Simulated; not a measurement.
# Ga2P2H: the cost of one run

Program: an electronic-structure code. Level of theory: DFT PBE+D3(BJ), scalar-relativistic, plane waves, PAW. These are calculated values, not measurements.

21 further runs of the same task are left out: 1 that didn't finish, 20 set aside as unsound or not needed.

## 1. Starting point

Symmetry: Cm, No. 8, monoclinic system. Conventional cell: a = 13.445 Å, b = 7.762 Å, c = 18.397 Å, α = 90.00°, β = 90.00°, γ = 90.00°. Ga (site symmetry 1) is surrounded by 1 H at 2.10 Å and 3 P at 2.28 Å. Ga (site symmetry m) is surrounded by 3 P at 2.28 Å. Around Ga (site symmetry m) lie 1 H at 1.84 Å and 3 P at 2.28 Å. P (site symmetry 1) has 1 H at 2.22 Å and 3 Ga at 2.28 Å as nearest neighbours. P (site symmetry m) is surrounded by 1 H at 1.97 Å and 3 Ga at 2.28 Å. P (site symmetry m) has 3 Ga at 2.28 Å as nearest neighbours. H (site symmetry m) has 1 H at 0.92 Å as nearest neighbours.

Structure file:

```
Ga P H
1.0
     7.76242    0.00000    0.00000
    -3.88121    6.72245    0.00000
     0.00000    0.00000   18.39681
Ga P H
4 4 2
Direct
  0.16667 0.33333 0.23900
  0.16667 0.83333 0.23900
  0.66667 0.33333 0.23900
  0.66667 0.83333 0.23900
  0.33333 0.16667 0.21743
  0.33333 0.66667 0.21743
  0.83333 0.16667 0.21743
  0.83333 0.66667 0.21743
  0.46582 0.53418 0.26346
  0.53418 0.46582 0.26346
```

This is the geometry of the first run shown, built on a cell relaxed beforehand with the same method.

## 2. Plan of the line

Atoms count from 1 in the order of the input.

H2 lies flat over one site of a rigid substrate while its bond length and height are varied.

First coordinate, distance H9-H10: 8 values from 0.650 to 2.650 Å. Second coordinate, height of the H2 axis above the plane of Ga1: 9 values from 0.45 to 3.60 Å.

Nothing else is relaxed. Points are written as (first, second).

## 3. Grid point (0.919 Å, 0.45 Å)

A dipole layer in the vacuum cancels the field that periodic copies would set up if the slab's two faces differ.

The input, input.yaml:

```yaml
crystal:
  lattice:
    - [7.7624158695, 0.0, 0.0]
    - [-3.8812079347, 6.7224493377, 0.0]
    - [0.0, 0.0, 18.3968054313]
  atoms:
    - { symbol: Ga, position: [0.1666666667, 0.3333333333, 0.2389983113] }
    - { symbol: Ga, position: [0.1666666667, 0.8333333333, 0.2389983113] }
    - { symbol: Ga, position: [0.6666666667, 0.3333333333, 0.2389983113] }
    - { symbol: Ga, position: [0.6666666667, 0.8333333333, 0.2389983113] }
    - { symbol: P, position: [0.3333333333, 0.1666666667, 0.2174290539] }
    - { symbol: P, position: [0.3333333333, 0.6666666667, 0.2174290539] }
    - { symbol: P, position: [0.8333333333, 0.1666666667, 0.2174290539] }
    - { symbol: P, position: [0.8333333333, 0.6666666667, 0.2174290539] }
    - { symbol: H, position: [0.4658234687, 0.5341765313, 0.2634590799] }
    - { symbol: H, position: [0.5341765313, 0.4658234687, 0.2634590799] }
basis:
  ecutwfc: 420
kpoints:
  mp_grid: { grid: [6, 6, 1] }
hamiltonian:
  xc: pbe
  pseudopotentials: { kind: paw, paw: { folder: soft_1 } }
  dispersion: d3bj
scf:
  occupations: { method: gaussian, width: 0.05 }
output:
  forces: true
  eigenvalues: true
efield:
  axis: 3
  dipole_correction: true
  ramp_width: 0.04
```

Run with:

```sh
$ dft run input.yaml --threads 1 --pin off --max-ram 3072MiB --backend cpu --events-out ev --progress --plain --runs-dir out
```

Q: Estimate wall time and peak memory on 1 thread of Arm Neoverse V2, shared host.

About 60 s, with a peak of 0.98 GiB.
